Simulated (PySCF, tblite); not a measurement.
# C₂H₉B₂GaO: geometry, infrared bands and NMR shifts

Wanted: the infrared bands and NMR shifts of C₂H₉B₂GaO (`CB(C)B[O][GaH2]`), by calculation.

Programs: tblite 0.8.0 and PySCF 2.14.0, with density-fitted response routines of our own. Each step states its level of theory. These are calculated values for one molecule in the gas phase, unless marked as measured. Atoms are numbered from 0 throughout.

**1. Starting geometry**

15 atoms, charge 0, multiplicity 1; geometry from: force field or distance geometry start.

Bonds of the start (Å): C0–B1 1.61, B1–C2 1.59, B1–B3 1.68, B3–O4 1.48, O4–Ga5 1.94, C0–H6 1.12, C0–H7 1.09, C0–H8 1.11, C2–H9 1.10, C2–H10 1.11, C2–H11 1.12, B3–H12 1.17, Ga5–H13 1.68, Ga5–H14 1.56.

**2. Optimising the geometry with GFN2-xTB**

The job: settings as JSON, then the geometry in Å.

```
{"job": {"kind": "relax", "xc": "GFN2-xTB", "basis": "xTB"}, "charge": 0, "multiplicity": 1}
C     -1.092800    -1.663700     0.077000
B     -0.876500    -0.135700    -0.365400
C     -1.754500     0.908600     0.451400
B      0.739100     0.295300    -0.476700
O      1.350500     0.602300     0.840000
Ga     3.281100     0.558400     0.694600
H     -2.204000    -1.831700     0.039500
H     -0.528400    -2.349700    -0.560500
H     -0.818800    -1.717700     1.147800
H     -1.697900     1.857800    -0.096200
H     -1.299000     0.951700     1.462400
H     -2.806100     0.548000     0.576700
H      0.978700     1.088300    -1.309000
H      3.337000     1.748500    -0.491900
H      3.387300    -0.852300     0.045800
```

Run with:

```console
OMP_NUM_THREADS=1 python probes_run.py task.json out
```

The driver reads the jobs from task.json and runs them one after another.

The log of the run:

```text
step      E/eV     max force
  0    -449.84969    3.657
  1    -450.45366    2.634
  2    -451.04171    4.173
  3    -451.27516    1.003
  4    -451.35512    0.945
  5    -451.44179    0.908
  6    -451.53377    1.101
  7    -451.60935    0.982
  8    -451.67129    0.656
  9    -451.71245    0.589
 10    -451.73916    0.641
 11    -451.76466    0.365
 12    -451.78046    0.386
 13    -451.80112    0.484
 14    -451.83274    0.810
 15    -451.88288    1.066
 16    -451.95193    1.028
 17    -452.02772    0.913
 18    -452.10334    0.785
 19    -452.17539    0.844
 20    -452.23175    0.800
 21    -452.27148    0.546
 22    -452.29076    0.481
 23    -452.30601    0.410
 24    -452.32493    0.290
 25    -452.34003    0.277
 26    -452.35303    0.212
 27    -452.35865    0.189
 28    -452.36287    0.174
 29    -452.36986    0.247
 30    -452.37688    0.251
 31    -452.38229    0.279
 32    -452.38590    0.237
 33    -452.38935    0.168
 34    -452.39306    0.181
 35    -452.39657    0.166
 36    -452.39934    0.114
 37    -452.40147    0.119
 38    -452.40345    0.140
 39    -452.40578    0.152
 40    -452.40900    0.178
 41    -452.41366    0.158
 42    -452.41958    0.179
 43    -452.42540    0.176
 44    -452.42981    0.140
 45    -452.43285    0.168
 46    -452.43570    0.169
 47    -452.44000    0.153
 48    -452.44509    0.170
 49    -452.45031    0.228
 50    -452.45558    0.224
 51    -452.46162    0.210
 52    -452.46584    0.174
 53    -452.46828    0.103
 54    -452.46985    0.101
 55    -452.47148    0.102
 56    -452.47324    0.128
 57    -452.47470    0.109
 58    -452.47565    0.081
 59    -452.47653    0.091
 60    -452.47761    0.116
 61    -452.47881    0.106
 62    -452.47990    0.071
 63    -452.48086    0.078
 64    -452.48181    0.077
 65    -452.48283    0.100
 66    -452.48397    0.082
 67    -452.48518    0.084
 68    -452.48632    0.097
 69    -452.48723    0.081
 70    -452.48790    0.080
 71    -452.48839    0.073
 72    -452.48891    0.054
 73    -452.48959    0.063
 74    -452.49032    0.065
 75    -452.49089    0.052
 76    -452.49121    0.036
 77    -452.49139    0.038
 78    -452.49158    0.045
 79    -452.49183    0.045
 80    -452.49207    0.040
 81    -452.49225    0.034
 82    -452.49238    0.026
 83    -452.49250    0.034
 84    -452.49264    0.039
 85    -452.49282    0.036
 86    -452.49302    0.031
 87    -452.49327    0.045
 88    -452.49363    0.068
 89    -452.49416    0.088
 90    -452.49493    0.097
 91    -452.49600    0.083
 92    -452.49738    0.092
 93    -452.49906    0.088
 94    -452.50040    0.075
 95    -452.49983    0.195
 96    -452.50167    0.081
 97    -452.50199    0.040
 98    -452.50251    0.043
 99    -452.50320    0.052
100    -452.50374    0.051
101    -452.50442    0.056
102    -452.50482    0.061
103    -452.50556    0.086
104    -452.50633    0.084
105    -452.50707    0.064
106    -452.50752    0.043
107    -452.50782    0.050
108    -452.50817    0.055
109    -452.50869    0.061
110    -452.50943    0.059
111    -452.51031    0.082
112    -452.51102    0.072
113    -452.51141    0.070
114    -452.51180    0.038
115    -452.51209    0.027
116    -452.51235    0.025
117    -452.51255    0.020
118    -452.51270    0.025
119    -452.51280    0.018
120    -452.51285    0.013
121    -452.51288    0.013
122    -452.51292    0.016
123    -452.51298    0.015
124    -452.51304    0.020
125    -452.51311    0.024
126    -452.51318    0.025
127    -452.51325    0.020
128    -452.51335    0.019
129    -452.51341    0.018
130    -452.51347    0.016
131    -452.51351    0.016
132    -452.51354    0.017
133    -452.51358    0.016
134    -452.51364    0.016
135    -452.51371    0.016
136    -452.51378    0.015
137    -452.51384    0.019
138    -452.51390    0.017
139    -452.51394    0.017
140    -452.51397    0.013
141    -452.51399    0.008
```

Relaxation path: (not every step is listed)

| step | energy from step 0 (eV) | largest force (eV/Å) |
| --- | --- | --- |
| 0 | 0.0000 | 3.6568 |
| 1 | -0.6040 | 2.6341 |
| 2 | -1.1920 | 4.1731 |
| 3 | -1.4255 | 1.0026 |
| 4 | -1.5054 | 0.9448 |
| 5 | -1.5921 | 0.9079 |
| 6 | -1.6841 | 1.1005 |
| 7 | -1.7597 | 0.9818 |
| 8 | -1.8216 | 0.6560 |
| 20 | -2.3821 | 0.8003 |
| 32 | -2.5362 | 0.2368 |
| 44 | -2.5801 | 0.1403 |
| 56 | -2.6235 | 0.1277 |
| 68 | -2.6366 | 0.0967 |
| 80 | -2.6424 | 0.0400 |
| 92 | -2.6477 | 0.0922 |
| 104 | -2.6566 | 0.0837 |
| 116 | -2.6627 | 0.0252 |
| 128 | -2.6637 | 0.0193 |
| 136 | -2.6641 | 0.0154 |
| 137 | -2.6642 | 0.0191 |
| 138 | -2.6642 | 0.0172 |
| 139 | -2.6642 | 0.0166 |
| 140 | -2.6643 | 0.0135 |
| 141 | -2.6643 | 0.0078 |

Close pairs (by a distance rule), those that changed most:

| bond | before (Å) | after (Å) | change (Å) |
| --- | --- | --- | --- |
| O4–Ga5 | 1.937 | 1.708 | -0.229 |
| Ga5–H13 | 1.681 | 1.547 | -0.135 |
| B3–O4 | 1.484 | 1.356 | -0.128 |
| C0–H6 | 1.124 | 1.088 | -0.036 |
| C2–H11 | 1.119 | 1.088 | -0.031 |
| C0–B1 | 1.605 | 1.582 | -0.023 |
| C2–H10 | 1.110 | 1.091 | -0.019 |
| B3–H12 | 1.174 | 1.190 | +0.016 |

The final coordinates are the input of the step that follows.

**3. Harmonic vibrations with GFN2-xTB**

The job: settings as JSON, then the geometry in Å.

```
{"job": {"kind": "ir", "xc": "GFN2-xTB", "basis": "xTB"}, "charge": 0, "multiplicity": 1}
C     -1.247611    -1.640725     0.083054
B     -0.843561    -0.123081    -0.108396
C     -1.709459     0.968467     0.644645
B      0.500617     0.334741    -0.989704
O      1.722263     0.430384    -0.408719
Ga     3.208101     0.540942     0.425871
H     -2.305324    -1.795556     0.287405
H     -0.960607    -2.286138    -0.744048
H     -0.706432    -2.005426     0.958708
H     -2.091401     1.709070    -0.056889
H     -1.079894     1.524239     1.340416
H     -2.555707     0.573544     1.203135
H      0.452493     0.608675    -2.147228
H      3.477609     1.864194     1.179940
H      4.134498    -0.695341     0.367448
```

The log of the run:

```text
mode    cm-1     km/mol
  1      15.8      2.73
  2      25.4      0.55
  3      41.9      0.22
  4      64.4      2.64
  5      86.6      0.02
  6     148.0      2.31
  7     194.9      3.54
  8     223.4      0.48
  9     280.8      1.39
 10     380.2    116.87
 11     390.2     42.47
 12     415.8     86.27
 13     518.2     30.11
 14     624.9     16.16
 15     680.7    237.87
 16     684.6     15.54
 17     720.7     54.18
 18     839.3      2.32
 19     856.9    122.41
 20     879.2      3.86
 21    1076.3     73.56
 22    1091.4     75.31
 23    1115.2     79.10
 24    1231.5    311.73
 25    1370.3     30.83
 26    1379.5      5.93
 27    1477.5      2.36
 28    1486.6      2.12
 29    1492.3      4.73
 30    1501.5      1.00
 31    1708.9    695.66
 32    1714.0    111.17
 33    2437.3    225.82
 34    2979.9     19.65
 35    2992.8     37.09
 36    3013.8     19.58
 37    3018.2     28.76
 38    3022.6     71.59
 39    3031.0     32.56
```

Hardware: 1 thread of Arm Neoverse V1, shared host.

Which atoms move in the most intense modes:

| cm⁻¹ | km/mol | atoms |
| --- | --- | --- |
| 380 | 116.9 | H13 36 %, H14 36 % |
| 416 | 86.3 | H14 45 %, H13 44 % |
| 681 | 237.9 | H13 48 %, H14 47 % |
| 857 | 122.4 | B1 27 %, H9 16 %, H8 14 % |
| 1232 | 311.7 | B3 55 %, O4 35 % |
| 1709 | 695.7 | H13 78 %, H14 20 % |
| 1714 | 111.2 | H14 79 %, H13 20 % |
| 2437 | 225.8 | H12 93 % |

**4. NMR shieldings: PBE0/pcSseg-1**

Settings changed since step 3:

```diff
@@ -1,2 +1,2 @@
-{"job": {"kind": "ir", "xc": "GFN2-xTB", "basis": "xTB"}, "charge": 0, "multiplicity": 1}
+{"job": {"kind": "nmr", "xc": "PBE0", "basis": "pcSseg-1"}, "charge": 0, "multiplicity": 1}
 C     -1.247611    -1.640725     0.083054
```

With the program's defaults for keys left out, this is: GIAO PBE0/pcSseg-1 NMR shielding, non-relativistic, gas phase.

The log of the run:

```text
coarse grid: 55568 points
cycle   1  E = -2130.5037788680  dE = -1.262e-01  |g| = 1.254e+00  |ddm| = 3.441e+00
cycle   2  E = -2129.9332404068  dE =  5.705e-01  |g| = 2.099e+00  |ddm| = 1.825e+00
cycle   3  E = -2130.6680245827  dE = -7.348e-01  |g| = 4.487e-01  |ddm| = 1.401e+00
cycle   4  E = -2130.7041645229  dE = -3.614e-02  |g| = 8.777e-02  |ddm| = 3.142e-01
cycle   5  E = -2130.7050759691  dE = -9.114e-04  |g| = 1.940e-02  |ddm| = 7.101e-02
cycle   6  E = -2130.7051414798  dE = -6.551e-05  |g| = 6.880e-03  |ddm| = 2.002e-02
cycle   7  E = -2130.7051529972  dE = -1.152e-05  |g| = 9.012e-04  |ddm| = 5.683e-03
cycle   8  E = -2130.7051531990  dE = -2.017e-07  |g| = 3.104e-04  |ddm| = 1.081e-03
final grid: 117680 points
cycle   9  E = -2130.7051891250  dE = -2.440e-08  |g| = 3.377e-04  |ddm| = 1.227e-03
cycle  10  E = -2130.7051891196  dE =  5.388e-09  |g| = 4.058e-04  |ddm| = 5.602e-04
cycle  11  E = -2130.7051891455  dE = -2.585e-08  |g| = 7.688e-05  |ddm| = 2.781e-04
cycle  12  E = -2130.7051891467  dE = -1.166e-09  |g| = 7.796e-06  |ddm| = 5.891e-05
cycle  13  E = -2130.7051891467  dE = -1.137e-11  |g| = 2.915e-06  |ddm| = 6.665e-06
converged SCF energy = -2130.7051891467

GIAO shielding tensors (ppm)
atom      isotropic    diamagn.    paramagn.     s11        s22        s33       span
  0 C      169.815     252.782     -82.967    147.328    176.627    185.490     38.162
  1 B        2.049     194.606    -192.557    -70.412    -53.281    129.842    200.254
  2 C      169.990     253.100     -83.109    147.849    179.753    182.369     34.520
  3 B       35.368     192.508    -157.140    -40.799     47.476     99.426    140.225
  4 O       38.713     398.614    -359.901   -134.819     70.948    180.010    314.829
  5 Ga    1350.340    2639.357   -1289.016   1177.012   1294.682   1579.327    402.315
  6 H       30.524      30.674      -0.150     26.924     29.535     35.112      8.189
  7 H       30.126      31.293      -1.167     26.623     28.972     34.782      8.158
  8 H       31.130      31.654      -0.524     27.717     29.463     36.209      8.493
  9 H       30.388      30.557      -0.170     26.643     28.955     35.565      8.923
 10 H       30.755      31.978      -1.223     27.078     29.390     35.798      8.720
 11 H       30.609      31.297      -0.688     27.661     29.542     34.623      6.962
 12 H       24.732      29.386      -4.654     22.614     25.651     25.930      3.317
 13 H       26.061      27.738      -1.676     20.294     20.886     37.004     16.711
 14 H       26.059      27.653      -1.593     20.316     20.785     37.077     16.761
```

Wall time 31 s (1 thread of Arm Neoverse V1, shared host); peak memory 0.83 GiB.

Shifts follow as δ = σ(reference) − σ, with reference shieldings (ppm) from runs at the same level and on the same kind of geometry: 1H TMS 31.72, 13C TMS 186.9, 17O H2O 336.1, 11B BF3·OEt2 100.1. The references are single molecules in the gas phase, so shifts against H2O, NH3, PH3, H3PO4 or CFCl3 are not on the usual liquid scales and can be off by tens of ppm. Atoms listed in one row are averaged.

| atoms | environment | σ (ppm) | δ (ppm) |
| --- | --- | --- | --- |
| C0, C2 | methyl carbon bonded to B | 169.9 | 17.0 |
| H12 | hydrogen on a boron bonded to B, O | 24.73 | 6.99 |
| H13, H14 | hydrogen on a Ga bonded to O | 26.06 | 5.66 |
| H6, H7, H8, H9, H10, H11 | hydrogen on a methyl carbon bonded to B | 30.59 | 1.13 |
| B1 | boron bonded to 2 C, B | 2.0 | 98.0 |
| B3 | boron bonded to B, O, H | 35.4 | 64.7 |
| O4 | oxygen bonded to B, Ga | 38.7 | 297.4 |
| Ga5 | Ga bonded to O, 2 H | 1350 | – |

Charges from the same density, by scheme (e):

| atoms | Mulliken | IAO | Hirshfeld | ESP fit |
| --- | --- | --- | --- | --- |
| C0, C2 | -0.51 | -0.56 | -0.19 | -0.63 |
| B1 | 0.16 | 0.20 | 0.15 | 0.59 |
| B3 | 0.35 | 0.15 | 0.12 | 0.00 |
| O4 | -0.68 | -0.55 | -0.29 | -0.31 |
| Ga5 | 0.70 | 0.71 | 0.50 | 0.74 |

Mayer bond orders: C0–B1 1.05, B1–C2 1.03, B1–B3 0.97, B3–O4 1.18, O4–Ga5 0.80.

Orbitals, density, ELF and potential are computed afterwards from the orbital file.

Frontier orbitals at PBE0/pcSseg-1, with the share of their density that lies nearest to each atom:

| orbital | energy (eV) | lies on |
| --- | --- | --- |
| HOMO | -6.82 | B1, B3 about 22 % each; O4 20 %; H12 17 % |
| LUMO | -1.27 | Ga5 49 %; H13, H14 about 18 % each; O4 10 % |

ELF in a plane through or near 6 of the atoms.

Values, 10 rows by 14 columns:
```
0.00 0.00 0.00 0.00 0.00 0.00 0.00 0.00 0.00 0.00 0.00 0.00 0.00 0.00
0.00 0.00 0.00 0.00 0.00 0.00 0.00 0.00 0.01 0.00 0.00 0.00 0.00 0.00
0.00 0.00 0.33 0.81 0.14 0.00 0.00 0.89 0.65 0.08 0.02 0.00 0.00 0.00
0.00 0.15 1.00 1.00 0.62 0.00 0.01 0.97 0.93 0.88 0.88 0.01 0.00 0.00
0.00 0.05 0.68 0.30 0.16 0.29 0.02 0.27 0.76 0.87 0.84 0.01 0.00 0.00
0.00 0.04 0.39 0.47 0.18 0.56 0.04 0.13 0.58 0.15 0.17 0.00 0.00 0.00
0.00 0.50 1.00 1.00 0.27 0.06 0.00 0.32 0.68 0.93 0.99 0.14 0.00 0.00
0.00 0.05 0.98 1.00 0.32 0.00 0.00 0.15 0.50 0.27 0.40 0.00 0.00 0.00
0.00 0.00 0.00 0.02 0.00 0.00 0.00 0.01 0.05 0.03 0.00 0.00 0.00 0.00
0.00 0.00 0.00 0.00 0.00 0.00 0.00 0.00 0.00 0.00 0.00 0.00 0.00 0.00
```
The map spans 13.1 Å across and 9.6 Å up, centred on the molecule. Atoms in the plane (x, y in Å): Ga5 (-3.2, 0.0), H6 (2.6, -1.3), H10 (0.8, 1.9), H11 (2.4, 1.2), H13 (-3.8, 1.4), H14 (-3.9, -1.4).

log10 of the density (e/Å³) in the same plane.

Values, 10 rows by 14 columns:
```
-4.0 -4.0 -4.0 -4.0 -4.0 -4.0 -4.0 -4.0 -4.0 -4.0 -4.0 -4.0 -4.0 -4.0
-4.0 -4.0 -3.7 -3.5 -3.8 -4.0 -4.0 -3.1 -2.8 -3.0 -3.8 -4.0 -4.0 -4.0
-4.0 -3.2 -2.3 -1.9 -2.4 -3.2 -2.9 -1.4 -1.1 -1.6 -2.4 -3.5 -4.0 -4.0
-3.9 -2.5 -1.2 -0.3 -1.4 -2.3 -2.2 -0.5  0.2 -0.1 -1.2 -2.7 -4.0 -4.0
-3.7 -2.3 -1.1  0.0 -0.5 -1.1 -1.7 -0.9 -0.2 -0.2 -1.3 -2.8 -4.0 -4.0
-3.6 -2.3 -1.1  0.7  0.0 -0.7 -1.4 -1.0 -0.5 -0.9 -1.6 -2.8 -4.0 -4.0
-3.6 -2.1 -0.8  0.0 -1.1 -1.7 -2.1 -0.9  0.2  0.1 -0.7 -2.4 -4.0 -4.0
-4.0 -2.6 -1.6 -1.3 -2.1 -2.9 -2.9 -1.4 -0.6 -0.9 -1.7 -2.9 -4.0 -4.0
-4.0 -3.7 -3.0 -2.8 -3.3 -4.0 -3.8 -2.6 -2.1 -2.3 -3.1 -4.0 -4.0 -4.0
-4.0 -4.0 -4.0 -4.0 -4.0 -4.0 -4.0 -4.0 -3.8 -4.0 -4.0 -4.0 -4.0 -4.0
```
The map spans 13.1 Å across and 9.6 Å up, centred on the molecule. Atoms in the plane (x, y in Å): Ga5 (-3.2, 0.0), H6 (2.6, -1.3), H10 (0.8, 1.9), H11 (2.4, 1.2), H13 (-3.8, 1.4), H14 (-3.9, -1.4).

On the surface of density 0.002 e/bohr³ the electrostatic potential runs from -0.51 to 2.44 V.

**5. Summary of results**

| quantity | value |
| --- | --- |
| strongest single infrared mode (GFN2-xTB) | 1709 cm⁻¹, 696 km/mol |
| zero-point energy (GFN2-xTB) | 64.6 kcal/mol |
| 13C shifts against TMS (PBE0/pcSseg-1, means over atoms taken as alike) | 17.0 ppm |
| 1H shifts against TMS (PBE0/pcSseg-1, means over atoms taken as alike) | 6.99, 5.66, 1.13 ppm |
| 11B shifts against BF3·OEt2 (PBE0/pcSseg-1) | 98.0, 64.7 ppm |
| 17O shifts against H2O (PBE0/pcSseg-1) | 297.4 ppm |
| shieldings of Ga (PBE0/pcSseg-1) | Ga5 1350.3 ppm |
| surface potential, least and greatest | -0.51 V and 2.44 V |

What this shows: The optimisation took 141 steps and gained 2.664 eV; among the close pairs (by a distance rule), O4–Ga5 changed most, from 1.937 to 1.708 Å. All 39 modes are real, so the xTB geometry is a minimum. The strongest single mode, at 1709 cm⁻¹, moves mainly H13. Unscaled tight-binding wavenumbers are off by several per cent, some by more. Its intensities can rank the bands wrongly. At PBE0/pcSseg-1: Shielding is most anisotropic at Ga5 (span 402 ppm, paramagnetic term -1289 ppm). At PBE0/pcSseg-1, counted by nearest atom on the grid, the HOMO lies on B1, B3 about 22 % each; O4 20 %, the LUMO on Ga5 49 %; H13, H14 about 18 % each. Spin-orbit coupling is left out, which matters for shieldings and couplings at and beside the heavy atoms.
